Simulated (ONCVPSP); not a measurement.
# An ONCV potential for W, from input to tests

Aim: build the potential from the settings below, then test how well it stands in for the atom: other configurations, scattering, ghost states and the plane-wave cutoff that it needs.

Method: ONCVPSP 4.0.1.1 (patched build), PBEsol, scalar-relativistic.

## 1. Settings

Typed settings, in words:

| Quantity | Value |
| --- | --- |
| element | tungsten (W, Z = 74) |
| type | optimised norm-conserving Vanderbilt (ONCV) |
| frozen core | [Kr] 4d10 4f14 |
| valence charge | 14 |
| reference configuration | 5s2 5p6 5d4.5 6s1.5 |
| partial waves | 5s+6s: rc 1.55 bohr, ncon 3, nbas 7, qcut 6.6 1/bohr, 2 projectors; 5p: rc 1.14 bohr, ncon 3, nbas 6, qcut 7.8 1/bohr, 2 projectors, debl 1.4 Ha; 5d: rc 2.80 bohr, ncon 4, nbas 8, qcut 5.1 1/bohr, 2 projectors, debl 3 Ha |
| local potential | polynomial inside 1.14 bohr (lpopt 4, dvloc0 0 Ha) |
| core correction | not asked for |

An earlier all-electron run gives the scale for the radii.

All-electron outer shells of the reference configuration (PBEsol, scalar-relativistic, ld1.x):

```tsv
shell	level (eV)	outermost node (bohr)	outermost maximum (bohr)
5s	-78.09	0.53	0.96
5p	-42.28	0.57	1.09
4f	-32.20	–	0.43
6s	-5.45	1.28	2.67
5d	-3.89	0.63	1.50
6p	-1.21	1.54	3.79
```

## 2. The generation run

W.dat reads:

```
# ATOM AND REFERENCE CONFIGURATION
# atsym  z   nc   nv     iexc    psfile
  W 74.00   10    4  -116133      upf
#
#   n    l    f
    1    0    2.00
    2    0    2.00
    2    1    6.00
    3    0    2.00
    3    1    6.00
    3    2   10.00
    4    0    2.00
    4    1    6.00
    4    2   10.00
    4    3   14.00
    5    0    2.00
    5    1    6.00
    5    2    4.50
    6    0    1.50
#
# PSEUDOPOTENTIAL AND OPTIMIZATION
# lmax
    2
#
#   l,   rc,      ep,       ncon, nbas, qcut
    0    1.55    0.00    3    7    6.60
    1    1.14    0.00    3    6    7.80
    2    2.80    0.00    4    8    5.10
#
# LOCAL POTENTIAL
# lloc, lpopt,  rc(5),   dvloc0
    4    4    1.14    0.00
#
# VANDERBILT-KLEINMAN-BYLANDER PROJECTORs
# l, nproj, debl
    0    2    1.50
    1    2    1.40
    2    2    3.00
#
# MODEL CORE CHARGE
# icmod, fcfact, rcfact
    0    0.00    0.00
#
# LOG DERIVATIVE ANALYSIS
# epsh1, epsh2, depsh
   -4.00    5.00    0.02
#
# OUTPUT GRID
# rlmax, drl
    6.00    0.01
#
# TEST CONFIGURATIONS
# ncnf
    4
# nvcnf
#   n    l    f
    4
    5    0    2.00
    5    1    6.00
    5    2    4.00
    6    0    2.00
#
    4
    5    0    2.00
    5    1    6.00
    5    2    4.00
    6    0    1.00
#
    4
    5    0    2.00
    5    1    6.00
    5    2    4.00
    6    0    0.00
#
    4
    5    0    2.00
    5    1    6.00
    5    2    3.00
    6    0    2.00
#
```

Command:

```console
$ oncvpsp.x < W.dat > W.out
```

The output, W.out (without the consistency checks and plot data):

```text
ONCVPSP  (Optimized Norm-Conservinng Vanderbilt PSeudopotential)
scalar-relativistic version 4.0.1.1, modified

#   n    l    f        energy (Ha)
    1    0    2.00    -2.5530336E+03
    2    0    2.00    -4.4062500E+02
    2    1    6.00    -3.8535752E+02
    3    0    2.00    -1.0144133E+02
    3    1    6.00    -8.5078112E+01
    3    2   10.00    -6.6257967E+01
    4    0    2.00    -2.0884916E+01
    4    1    6.00    -1.5517536E+01
    4    2   10.00    -8.7179435E+00
    4    3   14.00    -1.1833465E+00
    5    0    2.00    -2.8697599E+00
    5    1    6.00    -1.5535950E+00
    5    2    4.50    -1.4307120E-01
    6    0    1.50    -2.0016132E-01

Reference configufation results
  iterations    27
  all-electron total energy (Ha)   -1.61377412D+04

Begin loop to  construct optimized pseudo wave functions
and semi-local pseudopoentials for all angular momenta

Calculating optimized projector #   1

 for l=   0

    Fraction of norm inside rc  0.907587
    Optimizing pswf for qcut=   6.60 a_B^-1,  ecut=  21.75 Ha
    Residual kinetic energy error=  7.12D-05 Ha

    Energy error per electron        Cutoff
         Ha          eV             Ha
         0.01000     0.27211       13.61
         0.00100     0.02721       17.74
         0.00010     0.00272       21.03
         0.00001     0.00027       65.81

Calculating optimized projector #   2

 for l=   0

    Fraction of norm inside rc  0.045126
    Optimizing pswf for qcut=   6.60 a_B^-1,  ecut=  21.75 Ha
    Residual kinetic energy error=  3.98D-05 Ha

    Energy error per electron        Cutoff
         Ha          eV             Ha
         0.01000     0.27211       10.62
         0.00100     0.02721       16.39
         0.00010     0.00272       20.21
         0.00001     0.00027       33.96

WARNING wellstate: negative energy specified for n= 6 l=  1
WARNING scattering state with energy  0.25000000
WARNING will be used for the first projector

   Wellstate for l =  1  n =  6
     eigenvalue =   0.2500
     asymptotic potential =   0.7500
     half-point radius =  3.8465

Calculating optimized projector #   1

 for l=   1

    Fraction of norm inside rc  0.436759
    Optimizing pswf for qcut=   7.82 a_B^-1,  ecut=  30.55 Ha
    Residual kinetic energy error=  9.23D-04 Ha

    Energy error per electron        Cutoff
         Ha          eV             Ha
         0.01000     0.27211       22.93
         0.00100     0.02721       30.57
         0.00010     0.00272       79.48

Calculating optimized projector #   2

 for l=   1

    Fraction of norm inside rc  0.059578
    Optimizing pswf for qcut=   7.82 a_B^-1,  ecut=  30.55 Ha
    Residual kinetic energy error=  2.59D-04 Ha

    Energy error per electron        Cutoff
         Ha          eV             Ha
         0.01000     0.27211       16.65
         0.00100     0.02721       25.97
         0.00010     0.00272       48.55
         0.00001     0.00027      131.85

   Wellstate for l =  2  n =  8
     eigenvalue =   2.8569
     asymptotic potential =   3.3569
     half-point radius =  4.6629

Calculating optimized projector #   1

 for l=   2

    Fraction of norm inside rc  0.797310
    Optimizing pswf for qcut=   5.09 a_B^-1,  ecut=  12.97 Ha
    Residual kinetic energy error=  6.77D-06 Ha

    Energy error per electron        Cutoff
         Ha          eV             Ha
         0.01000     0.27211        7.85
         0.00100     0.02721        9.83
         0.00010     0.00272       11.28
         0.00001     0.00027       13.07

Calculating optimized projector #   2

 for l=   2

    Fraction of norm inside rc  0.208221
    Optimizing pswf for qcut=   5.09 a_B^-1,  ecut=  12.97 Ha
    Residual kinetic energy error=  4.91D-04 Ha

    Energy error per electron        Cutoff
         Ha          eV             Ha
         0.01000     0.27211       10.31
         0.00100     0.02721       12.36
         0.00010     0.00272       22.14
         0.00001     0.00027       38.14

Construct Vanderbilt / Kleinmman-Bylander projectors

B matrix Hermiticity error, ll=   0
   1   2    3.5547E-04

  Orthonormal projector coefficients  1.0253E+01  2.0440E+00

B matrix Hermiticity error, ll=   1
   1   2    2.4939E-04

  Orthonormal projector coefficients  9.3508E+00  1.4687E+00

B matrix Hermiticity error, ll=   2
   1   2    1.8245E-04

  Orthonormal projector coefficients  4.4434E+00 -7.0643E-01

Pseudoatom total energy  -67.468877

Diagnostic tests using Vanderbilt-Kleinman-Bylander pseudopotentials
  1 or more projectors used as specified by nproj input data

   l    rcore       rmatch      e in        delta e   norm test  slope test

   0   1.5558599   1.6030992  -2.8697599   0.0000492   1.0002334   1.0002464
   0   1.5558599   1.6030992  -0.2001613   0.0000057   1.0000566   1.0000493

   1   1.1467625   1.1815807  -1.5535950   0.0000389   1.0001516   1.0003962
   1   1.1467625   1.1815807   0.2500000   0.0002769   1.0004389   1.0004389

   2   2.8130055   2.8984144  -0.1430712  -0.0000005   1.0000310   1.0000339
   2   2.8130055   2.8984144   2.8569288   0.0000006   1.0000637   1.0000637

 Testing for bound ghosts
   n   l    E NL Schr. Eq   E Basis Diag.   E Cutoff

   1   0       -2.869711       -2.869753     78.45
   2   0       -0.200156       -0.113067     78.45

   2   1       -1.553556       -1.550265    116.56

   3   2       -0.143072       -0.142813     43.59

 Testing for highly-localized positive-energy ghosts
       l    <radius>/rc     E Basis Diag.   E Cutoff

       0        0.748230        7.044837     78.45  WARNING - GHOST(+)

Test configuration 0

   n   l     f        eae           eps        diff
   1   0  2.0000-2553.03364814
   2   0  2.0000 -440.62499979
   2   1  6.0000 -385.35751539
   3   0  2.0000 -101.44133228
   3   1  6.0000  -85.07811236
   3   2 10.0000  -66.25796745
   4   0  2.0000  -20.88491632
   4   1  6.0000  -15.51753619
   4   2 10.0000   -8.71794348
   4   3 14.0000   -1.18334646
   5   0  2.0000   -2.86975995   -2.86971073    4.92D-05
   5   1  6.0000   -1.55359496   -1.55355602    3.89D-05
   5   2  4.5000   -0.14307120   -0.14307173   -5.26D-07
   6   0  1.5000   -0.20016132   -0.20015565    5.68D-06

    Total energies and differences
      AE_ref= -1.61377412D+04  AE_tst= -1.61377412D+04  dif=  0.00D+00
      PS_ref= -6.74688767D+01  PS_tst= -6.74688767D+01  dif= -3.13D-13
      PSP excitation error=  3.13D-13

Test configuration 1

   n   l     f        eae           eps        diff
   1   0  2.0000-2553.07035594
   2   0  2.0000 -440.66351666
   2   1  6.0000 -385.39597653
   3   0  2.0000 -101.47934596
   3   1  6.0000  -85.11612531
   3   2 10.0000  -66.29615277
   4   0  2.0000  -20.92291347
   4   1  6.0000  -15.55559620
   4   2 10.0000   -8.75614341
   4   3 14.0000   -1.22148396
   5   0  2.0000   -2.90716324   -2.90582731    1.34D-03
   5   1  6.0000   -1.58836548   -1.58771809    6.47D-04
   5   2  4.0000   -0.16581476   -0.16536712    4.48D-04
   6   0  2.0000   -0.21116774   -0.21137021   -2.02D-04

    Total energies and differences
      AE_ref= -1.61377412D+04  AE_tst= -1.61377668D+04  dif= -2.56D-02
      PS_ref= -6.74688767D+01  PS_tst= -6.74946986D+01  dif= -2.58D-02
      PSP excitation error=  2.26D-04

Test configuration 2

   n   l     f        eae           eps        diff
   1   0  2.0000-2553.34794314
   2   0  2.0000 -440.93914128
   2   1  6.0000 -385.67166444
   3   0  2.0000 -101.75520246
   3   1  6.0000  -85.39198435
   3   2 10.0000  -66.57187193
   4   0  2.0000  -21.19886373
   4   1  6.0000  -15.83150839
   4   2 10.0000   -9.03193799
   4   3 14.0000   -1.49722056
   5   0  2.0000   -3.18310347   -3.18352777   -4.24D-04
   5   1  6.0000   -1.86511545   -1.86542920   -3.14D-04
   5   2  4.0000   -0.43272265   -0.43255458    1.68D-04
   6   0  1.0000   -0.44926419   -0.44936124   -9.70D-05

    Total energies and differences
      AE_ref= -1.61377412D+04  AE_tst= -1.61374388D+04  dif=  3.02D-01
      PS_ref= -6.74688767D+01  PS_tst= -6.71664466D+01  dif=  3.02D-01
      PSP excitation error= -3.53D-05

Test configuration 3

   n   l     f        eae           eps        diff
   1   0  2.0000-2553.66649533
   2   0  2.0000 -441.25502651
   2   1  6.0000 -385.98764635
   3   0  2.0000 -102.07105197
   3   1  6.0000  -85.70783942
   3   2 10.0000  -66.88758844
   4   0  2.0000  -21.51478328
   4   1  6.0000  -16.14738693
   4   2 10.0000   -9.34766730
   4   3 14.0000   -1.81273455
   5   0  2.0000   -3.49822522   -3.50144134   -3.22D-03
   5   1  6.0000   -2.18009576   -2.18209432   -2.00D-03
   5   2  4.0000   -0.73153378   -0.73182625   -2.92D-04

    Total energies and differences
      AE_ref= -1.61377412D+04  AE_tst= -1.61368620D+04  dif=  8.79D-01
      PS_ref= -6.74688767D+01  PS_tst= -6.65893620D+01  dif=  8.80D-01
      PSP excitation error= -3.04D-04

Test configuration 4

   n   l     f        eae           eps        diff
   1   0  2.0000-2553.44756355
   2   0  2.0000 -441.04321432
   2   1  6.0000 -385.77562299
   3   0  2.0000 -101.85755129
   3   1  6.0000  -85.49433487
   3   2 10.0000  -66.67471616
   4   0  2.0000  -21.30098145
   4   1  6.0000  -15.93377510
   4   2 10.0000   -9.13453298
   4   3 14.0000   -1.59944836
   5   0  2.0000   -3.28244321   -3.27868643    3.76D-03
   5   1  6.0000   -1.95735459   -1.95513504    2.22D-03
   5   2  3.0000   -0.49785565   -0.49543266    2.42D-03
   6   0  2.0000   -0.48462420   -0.48490844   -2.84D-04

    Total energies and differences
      AE_ref= -1.61377412D+04  AE_tst= -1.61374407D+04  dif=  3.01D-01
      PS_ref= -6.74688767D+01  PS_tst= -6.71698753D+01  dif=  2.99D-01
      PSP excitation error=  1.50D-03
```

Run time: 6.3 s. Hardware: 1 thread of Neoverse-N1, shared host.

The projector energies used in the p channel were -1.554, 0.250 Ha; the program set a typed value aside.

Partial waves on a coarse radial grid (AE all-electron, PS pseudo):

```csv
r (bohr),5p AE,5p PS
0.140,0.3577,0.0175
0.280,-0.2961,0.0818
0.420,-0.5004,0.2125
0.560,-0.0458,0.4092
0.700,0.4774,0.6417
0.840,0.8338,0.8587
0.980,1.0050,1.0026
1.120,1.0378,1.0376
1.260,0.9851,0.9850
1.400,0.8879,0.8878
1.540,0.7733,0.7732
1.680,0.6576,0.6576
1.820,0.5499,0.5498
1.960,0.4541,0.4541
2.100,0.3716,0.3715
2.240,0.3019,0.3019
2.380,0.2439,0.2439
2.520,0.1962,0.1962
2.660,0.1573,0.1573
2.800,0.1257,0.1257
2.940,0.1002,0.1002
3.080,0.0797,0.0797
3.220,0.0633,0.0633
3.360,0.0502,0.0502
3.500,0.0398,0.0398
3.640,0.0315,0.0315
```

## 3. The configuration tests of the same run

Energies count from the reference configuration 5s2 5p6 5d4.5 6s1.5; the error is all-electron less pseudo.

```csv
valence configuration,charge,ΔE all-electron (eV),error AE − PS (meV)
5s2 5p6 5d4 6s2,0,-0.696,+6.1
5s2 5p6 5d4 6s1,+1,8.229,-1.0
5s2 5p6 5d4 6s0,+2,23.925,-8.3
5s2 5p6 5d3 6s2,+1,8.177,+41
```

## 4. Scattering by logarithmic derivatives

Taken from the files of the generation run. The phase is arctan(r·R′/R) of the radial function R, unwrapped, with energies in Ha. A pole is an energy at which the radial function vanishes at the test radius. The pseudo phase is shifted by a multiple of π to meet the all-electron one at the reference energy. Levels narrower than the energy grid can be missing from the poles. The last column is the largest difference on the grid between −0.5 and +0.5 Ha.

| channel | radius (bohr) | reference (Ha) | poles AE | poles PS | window around the reference with phases within 0.05 rad (Ha) | largest difference near zero (rad) |
| --- | --- | --- | --- | --- | --- | --- |
| s | 1.57 | -0.20 | -2.08 | -2.08 | the whole range | 0.000 |
| p | 1.16 | -1.55 | 4.53 | 4.48 | the whole range | 0.000 |
| d | 2.85 | -0.14 | 0.08, 2.71 | 0.08, 2.71 | below 0.9 | 0.004 |

Phases (rad) along the scan:

```csv
E (Ha),d AE,d PS,s AE,s PS
-3.98,1.428,1.428,0.545,0.545
-3.50,1.417,1.417,-0.498,-0.498
-3.02,1.403,1.403,-1.208,-1.208
-2.54,1.384,1.384,-1.455,-1.455
-2.06,1.358,1.358,-1.575,-1.575
-1.58,1.317,1.318,-1.653,-1.653
-1.10,1.241,1.242,-1.715,-1.715
-0.62,1.000,1.002,-1.774,-1.774
-0.14,-1.185,-1.185,-1.838,-1.838
0.34,-1.778,-1.774,-1.917,-1.917
0.82,-2.412,-2.373,-2.027,-2.027
1.30,-4.160,-4.135,-2.201,-2.202
1.78,-4.525,-4.521,-2.510,-2.516
2.26,-4.644,-4.643,-3.050,-3.069
2.74,-4.716,-4.716,-3.660,-3.687
3.22,-4.781,-4.781,-4.047,-4.072
3.70,-4.875,-4.868,-4.257,-4.280
4.18,-5.143,-5.081,-4.380,-4.403
4.66,-7.027,-6.513,-4.460,-4.484
```

## 5. Convergence and ghost test

From the same output: the cutoffs (Ha) at which the residual kinetic energy of the hardest occupied pseudo-wave falls to 1 and 0.1 mHa per electron are 31 Ha and 79 Ha.

The program's own ghost test: no bound ghost flagged; GHOST(+) flagged for s at 191.7 eV.

Cutoff (Ha) at which the first wave of each channel reaches a given error (Ha per electron):

```csv
error,s,p,d
1.0e-02,13.6,22.9,7.8
3.2e-03,15.9,26.6,8.8
1.0e-03,17.7,30.6,9.8
3.2e-04,19.3,48.7,10.6
1.0e-04,21.0,79.5,11.3
3.2e-05,41.7,98.4,12.0
```

## 6. Outcome

| quantity | value |
| --- | --- |
| cutoffs for 1 and 0.1 mHa per electron, occupied waves | 31 Ha and 79 Ha |
| bound ghosts | none found |
| GHOST(+) flags | s at 192 eV |
| largest test error (AE − PS) | +41 meV, for 5s2 5p6 5d3 6s2 |
| largest phase difference near zero energy, channels read | 0.004 rad |
| projector energies reset by the program | p: -1.554, 0.250 Ha |

The worst unpolarised test, 5s2 5p6 5d3 6s2, is off by 41 meV on 8.2 eV; by total energies transferability rates as fair. The potential is of middling hardness: the looser tolerance needs 31 Ha. The tighter tolerance needs 79 Ha, and converged work needs a cutoff nearer that. At the looser tolerance the 5p wave is the slowest; 5s needs 18 Ha. The program's ghost test flags no bound state. Near zero energy the phases of the channels with partial waves agree within 0.004 rad. The program also flags highly localised states, GHOST(+) (s). These are tests on the free atom; a crystal test is still owed.
